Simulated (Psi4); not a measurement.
# TiF4 (SMILES [F][Ti]([F])([F])[F]): CCSD(T)/def2-SVP

Aim: the energy change on altering one bond length of TiF4 at CCSD(T)/def2-SVP, from 2 runs. 

Program for the calculation: Psi4 1.11.

**1. The system as given**

The species is TiF4 (5 atoms), meant as a singlet with charge 0. SMILES: `[F][Ti]([F])([F])[F]`. The shape is that of a PBE0-D4/def2-TZVP optimisation.

Bond lengths: F1–Ti2 1.740 Å, Ti2–F3 1.740 Å, Ti2–F4 1.740 Å, Ti2–F5 1.740 Å. Angles: F1–Ti2–F3 109.5°, F1–Ti2–F4 109.5°, F1–Ti2–F5 109.5°, F3–Ti2–F4 109.5°, F3–Ti2–F5 109.5°, F4–Ti2–F5 109.5°.

**2. The energy at CCSD(T)/def2-SVP**

Contents of run.py:

```python
import psi4

psi4.set_memory(2200000000)
psi4.set_num_threads(1)
psi4.core.set_output_file('output.dat', False)

m = psi4.geometry("""
0 1
F      0.175050    -0.756690     1.556510
Ti    -0.000010     0.000040     0.000020
F     -1.250130     1.207040     0.079520
F     -0.427660    -1.200750    -1.183680
F      1.502740     0.750380    -0.452370
symmetry c1
no_reorient
no_com
""")

psi4.set_options({
    'puream': True,
    'e_convergence': 1e-09,
    'd_convergence': 1e-08,
    'scf_type': 'pk',
    'num_frozen_docc': 9,
})

e_tot = psi4.energy('ccsd(t)/def2-SVP')
print('E =', round(e_tot, 9))
for k, v in sorted(psi4.core.scalar_variables().items()):
    print(f'{k:45s} {v:18.10f}')
```

The run is started by

```sh
$ python run.py
```

output.dat:

```text
=> Loading Basis Set <=

    Name: DEF2-SVP
    Role: ORBITAL
    Keyword: BASIS

         ---------------------------------------------------------
                                   SCF
                              RHF Reference
                        1 Threads,   2098 MiB Core
         ---------------------------------------------------------

  ==> Geometry <==

    Molecular point group: c1
    Full point group: C1

    Geometry (in Angstrom), charge = 0, multiplicity = 1:

       Center              X                  Y                   Z               Mass
    ------------   -----------------  -----------------  -----------------  -----------------
         F            0.175050000000    -0.756690000000     1.556510000000    18.998403162730
         TI          -0.000010000000     0.000040000000     0.000020000000    47.947941980000
         F           -1.250130000000     1.207040000000     0.079520000000    18.998403162730
         F           -0.427660000000    -1.200750000000    -1.183680000000    18.998403162730
         F            1.502740000000     0.750380000000    -0.452370000000    18.998403162730

  Running in c1 symmetry.

  Rotational constants: A =      0.10997  B =      0.10996  C =      0.10996 [cm^-1]
  Rotational constants: A =   3296.91328  B =   3296.57863  C =   3296.41101 [MHz]
  Nuclear repulsion =  331.469148447918315

  Charge       = 0
  Multiplicity = 1
  Electrons    = 58
  Nalpha       = 29
  Nbeta        = 29

  ==> Algorithm <==

  SCF Algorithm Type is PK.
  DIIS enabled.
  MOM disabled.
  Fractional occupation disabled.
  Guess Type is SAD.
  Energy threshold   = 1.00e-09
  Density threshold  = 1.00e-08
  Integral threshold = 1.00e-12

  ==> Primary Basis <==

  Basis Set: DEF2-SVP
    Blend: DEF2-SVP
    Number of shells: 35
    Number of basis functions: 87
    Number of Cartesian functions: 96
    Spherical Harmonics?: true
    Max angular momentum: 3

  ==> Integral Setup <==

  Using in-core PK algorithm.
   Calculation information:
      Number of atoms:                   5
      Number of AO shells:              35
      Number of primitives:             77
      Number of atomic orbitals:        96
      Number of basis functions:        87

      Integral cutoff                 1.00e-12
      Number of threads:                 1

  Performing in-core PK
  Using 14657412 doubles for integral storage.
  We computed 163575 shell quartets total.
  Whereas there are 198765 unique shell quartets.

  ==> DiskJK: Disk-Based J/K Matrices <==

    J tasked:                  Yes
    K tasked:                  Yes
    wK tasked:                  No
    Memory [MiB]:             1573
    Schwarz Cutoff:          1E-12

  Minimum eigenvalue in the overlap matrix is 3.3963304634E-02.
  Reciprocal condition number of the overlap matrix is 1.1006535529E-02.
    Using symmetric orthogonalization.

  ==> Pre-Iterations <==

  SCF Guess: Superposition of Atomic Densities via on-the-fly atomic UHF (no occupation information).

   -------------------------
    Irrep   Nso     Nmo
   -------------------------
     A         87      87
   -------------------------
    Total      87      87
   -------------------------

  ==> Iterations <==

                        Total Energy        Delta E     RMS |[F,P]|

   @RHF iter SAD: -1243.80249598471710   -1.24380e+03   0.00000e+00
   @RHF iter   1: -1245.63170614910428   -1.82921e+00   1.04139e-02 DIIS/ADIIS
   @RHF iter   2: -1245.55052056836325    8.11856e-02   1.27512e-02 DIIS/ADIIS
   @RHF iter   3: -1245.97864908055567   -4.28129e-01   5.21788e-04 DIIS/ADIIS
   @RHF iter   4: -1245.97973701903652   -1.08794e-03   1.43335e-04 DIIS/ADIIS
   @RHF iter   5: -1245.97986803500839   -1.31016e-04   4.83648e-05 DIIS
   @RHF iter   6: -1245.97989331088615   -2.52759e-05   1.53729e-05 DIIS
   @RHF iter   7: -1245.97989639308366   -3.08220e-06   5.78714e-06 DIIS
   @RHF iter   8: -1245.97989666056583   -2.67482e-07   2.27896e-06 DIIS
   @RHF iter   9: -1245.97989669740718   -3.68414e-08   2.26102e-07 DIIS
   @RHF iter  10: -1245.97989669773915   -3.31966e-10   2.03089e-08 DIIS
   @RHF iter  11: -1245.97989669774461   -5.45697e-12   4.58903e-09 DIIS
  Energy and wave function converged.

  ==> Post-Iterations <==

    Orbital Energies [Eh]
    ---------------------

    Doubly Occupied:

       1A   -183.654840     2A    -26.321504     3A    -26.321479
       4A    -26.321477     5A    -26.321477     6A    -21.827522
       7A    -18.201231     8A    -18.201230     9A    -18.201230
      10A     -3.168293    11A     -2.094693    12A     -2.094689
      13A     -2.094689    14A     -1.572035    15A     -1.552272
      16A     -1.552269    17A     -1.552265    18A     -0.728721
      19A     -0.728719    20A     -0.728711    21A     -0.716063
      22A     -0.716053    23A     -0.702632    24A     -0.681948
      25A     -0.681946    26A     -0.681945    27A     -0.663947
      28A     -0.663944    29A     -0.663943

    Virtual:

      30A      0.027135    31A      0.027146    32A      0.049600
      33A      0.061998    34A      0.062015    35A      0.062019
      36A      0.232118    37A      0.294911    38A      0.294921
      39A      0.294948    40A      0.756933    41A      0.756942
      42A      0.756957    43A      0.800390    44A      0.800424
      45A      1.325064    46A      1.391306    47A      1.391310
      48A      1.391316    49A      1.423412    50A      1.423423
      51A      1.423433    52A      1.559048    53A      1.559072
      54A      1.559080    55A      1.645716    56A      1.645736
      57A      1.703224    58A      1.703227    59A      1.703228
      60A      1.824034    61A      1.824045    62A      1.824051
      63A      1.866519    64A      1.933755    65A      1.933762
      66A      1.933770    67A      2.046412    68A      3.407704
      69A      3.407705    70A      3.409334    71A      3.409334
      72A      3.409335    73A      3.411877    74A      3.411880
      75A      3.411882    76A      3.464694    77A      3.464699
      78A      3.464701    79A      3.629042    80A      3.637336
      81A      3.637408    82A      3.664448    83A      3.664456
      84A      3.664494    85A      3.676650    86A      3.676670
      87A      3.676700

    Final Occupation by Irrep:
              A
    DOCC [    29 ]
    NA   [    29 ]
    NB   [    29 ]

  @RHF Final Energy: -1245.97989669774461

   => Energetics <=

    Nuclear Repulsion Energy =            331.4691484479183146
    One-Electron Energy =               -2376.0745598181651985
    Two-Electron Energy =                 798.6255146725022769
    Total Energy =                      -1245.9798966977446071

Computation Completed

Properties will be evaluated at   0.000000,   0.000000,   0.000000 [a0]

Properties computed using the SCF density matrix

 Multipole Moments:

 ------------------------------------------------------------------------------------
     Multipole            Electronic (a.u.)      Nuclear  (a.u.)        Total (a.u.)
 ------------------------------------------------------------------------------------

 L = 1.  Multiply by 2.5417464519 to convert [e a0] to [Debye]
 Dipole X            :          0.0003937           -0.0004157           -0.0000220
 Dipole Y            :         -0.0011656            0.0013228            0.0001572
 Dipole Z            :         -0.0004090            0.0004913            0.0000823
 Magnitude           :                                                    0.0001788

 ------------------------------------------------------------------------------------

	total time  =          2 seconds =       0.03 minutes
 MINTS: Wrapper to libmints.

   Calculation information:
      Number of threads:                 1
      Number of atoms:                   5
      Number of AO shells:              35
      Number of SO shells:              35
      Number of primitives:             77
      Number of atomic orbitals:        96
      Number of basis functions:        87

      Number of irreps:                  1
      Integral cutoff                 1.00e-12
      Number of functions per irrep: [  87 ]

 OEINTS: Overlap, kinetic, potential, dipole, and quadrupole integrals
         stored in file 35.

      Computing two-electron integrals...done
      Computed 6398667 non-zero two-electron integrals.
        Stored in file 33.

	Wfn Parameters:
	--------------------
	Wavefunction         = CCSD_T
	Number of irreps     = 1
	Number of MOs        = 87
	Number of active MOs = 78
	AO-Basis             = NONE
	Semicanonical        = false
	Reference            = RHF
	Print Level          = 1

	IRREP	# MOs	# FZDC	# DOCC	# SOCC	# VIRT	# FZVR
	-----	-----	------	------	------	------	------
	 A	   87	    9	    20	    0	    58	    0
	Transforming integrals...
	IWL integrals will be deleted.
	(OO|OO)...
	Presorting SO-basis two-electron integrals.
	Sorting File: SO Ints (nn|nn) nbuckets = 1
	Constructing frozen core operators
	Starting first half-transformation.
	Sorting half-transformed integrals.
	First half integral transformation complete.
	Starting second half-transformation.
	Two-electron integral transformation complete.
	(OO|OV)...
	Starting second half-transformation.
	Two-electron integral transformation complete.
	(OO|VV)...
	Starting second half-transformation.
	Two-electron integral transformation complete.
	(OV|OO)...
	Starting first half-transformation.
	Sorting half-transformed integrals.
	First half integral transformation complete.
	Starting second half-transformation.
	Two-electron integral transformation complete.
	(OV|OV)...
	Starting second half-transformation.
	Two-electron integral transformation complete.
	(OV|VV)...
	Starting second half-transformation.
	Two-electron integral transformation complete.
	(VV|OO)...
	Starting first half-transformation.
	Sorting half-transformed integrals.
	First half integral transformation complete.
	Starting second half-transformation.
	Two-electron integral transformation complete.
	(VV|OV)...
	Starting second half-transformation.
	Two-electron integral transformation complete.
	(VV|VV)...
	Starting second half-transformation.
	Two-electron integral transformation complete.
	Frozen core energy     =  -1266.92481581053289

	Size of irrep 0 of <ab|cd> integrals:     11.316 (MW) /     90.532 (MB)
	Total:                                    11.316 (MW) /     90.532 (MB)

	Size of irrep 0 of <ia|bc> integrals:      3.902 (MW) /     31.218 (MB)
	Total:                                     3.902 (MW) /     31.218 (MB)

	Size of irrep 0 of tijab amplitudes:       1.346 (MW) /     10.765 (MB)
	Total:                                     1.346 (MW) /     10.765 (MB)

	Nuclear Rep. energy          =    331.46914844791831
	SCF energy                   =  -1245.97989669774461
	One-electron energy          =   -572.96890897279104
	Two-electron energy          =    262.44467963766311
	Reference energy             =  -1245.97989669774256

	total time  =          3 seconds =       0.05 minutes
            **************************
            *                        *
            *        CCENERGY        *
            *                        *
            **************************

    Nuclear Rep. energy (wfn)     =  331.469148447918315
    SCF energy          (wfn)     = -1245.979896697744607
    Reference energy    (file100) = -1245.979896697742561

    Input parameters:
    -----------------
    Wave function   =     CCSD_T
    Reference wfn   =     RHF
    Brueckner       =     No
    Memory (Mbytes) =     2200.0
    Maxiter         =     50
    R_Convergence   =     1.0e-07
    E_Convergence   =     1.0e-09
    Restart         =     Yes
    DIIS            =     Yes
    AO Basis        =     NONE
    ABCD            =     NEW
    Cache Level     =     2
    Cache Type      =     LOW
    Print Level     =     1
    Num. of threads =     1
    # Amps to Print =     10
    Print MP2 Amps? =     No
    Analyze T2 Amps =     No
    Print Pair Ener =     No
    Local CC        =     No
    SCS-MP2         =     False
    SCSN-MP2        =     False
    SCS-CCSD        =     False

MP2 correlation energy -1.0684418327105119
                Solving CC Amplitude Equations
                ------------------------------
  Iter             Energy              RMS        T1Diag      D1Diag    New D1Diag    D2Diag
  ----     ---------------------    ---------   ----------  ----------  ----------   --------
     0        -1.068441832710512    0.000e+00    0.000000    0.000000    0.000000    0.129300
     1        -1.009276349155623    1.806e-01    0.024672    0.070781    0.070781    0.110272
     2        -1.050677153512949    1.259e-01    0.017158    0.049141    0.049141    0.124529
     3        -1.057851304934431    2.715e-02    0.020406    0.060752    0.060752    0.127054
     4        -1.058416436116017    7.248e-03    0.021626    0.064644    0.064644    0.127839
     5        -1.057995491072816    2.248e-03    0.021772    0.065854    0.065854    0.127892
     6        -1.057937744465996    1.082e-03    0.021877    0.066547    0.066547    0.127786
     7        -1.057959968205048    5.314e-04    0.021926    0.066985    0.066985    0.127757
     8        -1.057955464848036    1.632e-04    0.021926    0.067070    0.067070    0.127724
     9        -1.057959182163966    5.388e-05    0.021923    0.067076    0.067076    0.127722
    10        -1.057962433418312    1.878e-05    0.021922    0.067076    0.067076    0.127722
    11        -1.057961368859062    6.149e-06    0.021922    0.067077    0.067077    0.127722
    12        -1.057961565580217    3.025e-06    0.021922    0.067076    0.067076    0.127722
    13        -1.057961506563931    7.293e-07    0.021922    0.067076    0.067076    0.127722
    14        -1.057961470337727    3.187e-07    0.021922    0.067076    0.067076    0.127722
    15        -1.057961465163873    1.042e-07    0.021922    0.067076    0.067076    0.127722
    16        -1.057961467053002    4.687e-08    0.021922    0.067075    0.067075    0.127722
    17        -1.057961467849294    2.760e-08    0.021922    0.067075    0.067075    0.127722
    18        -1.057961468221844    1.004e-08    0.021922    0.067075    0.067075    0.127722

    Iterations converged.

    Largest TIA Amplitudes:
             12   0        -0.0669899510
             11   1        -0.0669883335
             10   3         0.0516662397
              8   5         0.0470781017
              9   4         0.0470142051
              9   5         0.0214273659
              8   4        -0.0214211283
             14   3        -0.0151902399
             14   9         0.0140615144
             15   8         0.0139921081

    Largest TIjAb Amplitudes:
      1   1   1   1        -0.0326193347
      3   3   0   0        -0.0275654724
     10  10   3   3        -0.0273318008
      2   2   0   0        -0.0234006369
      8   8   5   5        -0.0232041127
      9   9   4   4        -0.0231374986
     11  11   1   1        -0.0229631044
     12  12   0   0        -0.0229630307
      1   1   4   4        -0.0211285480
      3   3   3   3        -0.0211169932

    SCF energy       (wfn)                    = -1245.979896697744607
    Reference energy (file100)                = -1245.979896697742561

    Opposite-spin MP2 correlation energy      =   -0.754514579809323
    Same-spin MP2 correlation energy          =   -0.313927252901189
    Singles MP2 correlation energy            =   -0.000000000000000
    MP2 correlation energy                    =   -1.068441832710512
      * MP2 total energy                      = -1247.048338530453066

    Opposite-spin CCSD correlation energy     =   -0.782929744280743
    Same-spin CCSD correlation energy         =   -0.275031723941101
    Singles CCSD correlation energy           =    0.000000000000000
    CCSD correlation energy                   =   -1.057961468221844
      * CCSD total energy                     = -1247.037858165964508

            **************************
            *                        *
            *        CCTRIPLES       *
            *                        *
            **************************

    Wave function   =    CCSD_T
    Reference wfn   =      RHF

    Nuclear Rep. energy (wfn)                =  331.469148447918315
    SCF energy          (wfn)                = -1245.979896697744607
    Reference energy    (file100)            = -1245.979896697742561
    CCSD energy         (file100)            =   -1.057961468221844
    Total CCSD energy   (file100)            = -1247.037858165964508

    Number of ijk index combinations:             1540
    Approx. words needed per explicit thread:          780448
    Number of threads for explicit ijk threading:    1

    MKL num_threads set to 1 for explicit threading.

    (T) energy                                =   -0.035674459809902
      * CCSD(T) total energy                  = -1247.073532625774305
```

On the terminal:

```text
E = -1247.073532626
(T) CORRECTION ENERGY                              -0.0356744598
CC D1 DIAGNOSTIC                                    0.0670754709
CC D2 DIAGNOSTIC                                    0.1277218474
CC NEW D1 DIAGNOSTIC                                0.0670754709
CC T1 DIAGNOSTIC                                    0.0219221979
CCSD CORRELATION ENERGY                            -1.0579614682
CCSD DOUBLES ENERGY                                -1.0579614682
CCSD ITERATIONS                                    18.0000000000
CCSD OPPOSITE-SPIN CORRELATION ENERGY              -0.7829297443
CCSD SAME-SPIN CORRELATION ENERGY                  -0.2750317239
CCSD SINGLES ENERGY                                 0.0000000000
CCSD TOTAL ENERGY                               -1247.0378581660
CCSD(T) CORRELATION ENERGY                         -1.0936359280
CCSD(T) TOTAL ENERGY                            -1247.0735326258
CURRENT CORRELATION ENERGY                         -1.0936359280
CURRENT ENERGY                                  -1247.0735326258
CURRENT REFERENCE ENERGY                        -1245.9798966977
DD SOLVATION ENERGY                                 0.0000000000
HF KINETIC ENERGY                                1243.6714672730
HF POTENTIAL ENERGY                             -2489.6513639707
HF TOTAL ENERGY                                 -1245.9798966977
HF VIRIAL RATIO                                     2.0018561409
MP2 CORRELATION ENERGY                             -1.0684418327
MP2 DOUBLES ENERGY                                 -1.0684418327
MP2 OPPOSITE-SPIN CORRELATION ENERGY               -0.7545145798
MP2 SAME-SPIN CORRELATION ENERGY                   -0.3139272529
MP2 SINGLES ENERGY                                 -0.0000000000
MP2 TOTAL ENERGY                                -1247.0483385305
NUCLEAR REPULSION ENERGY                          331.4691484479
ONE-ELECTRON ENERGY                             -2376.0745598182
PCM POLARIZATION ENERGY                             0.0000000000
PE ENERGY                                           0.0000000000
SCF ITERATION ENERGY                            -1245.9798966977
SCF ITERATIONS                                     11.0000000000
SCF TOTAL ENERGY                                -1245.9798966977
TWO-ELECTRON ENERGY                               798.6255146725
```

It took 48 s on 1 thread of Intel Xeon 6975P-C (Granite Rapids), shared host; peak memory 0.52 GiB.

[end of part 1 of 2]
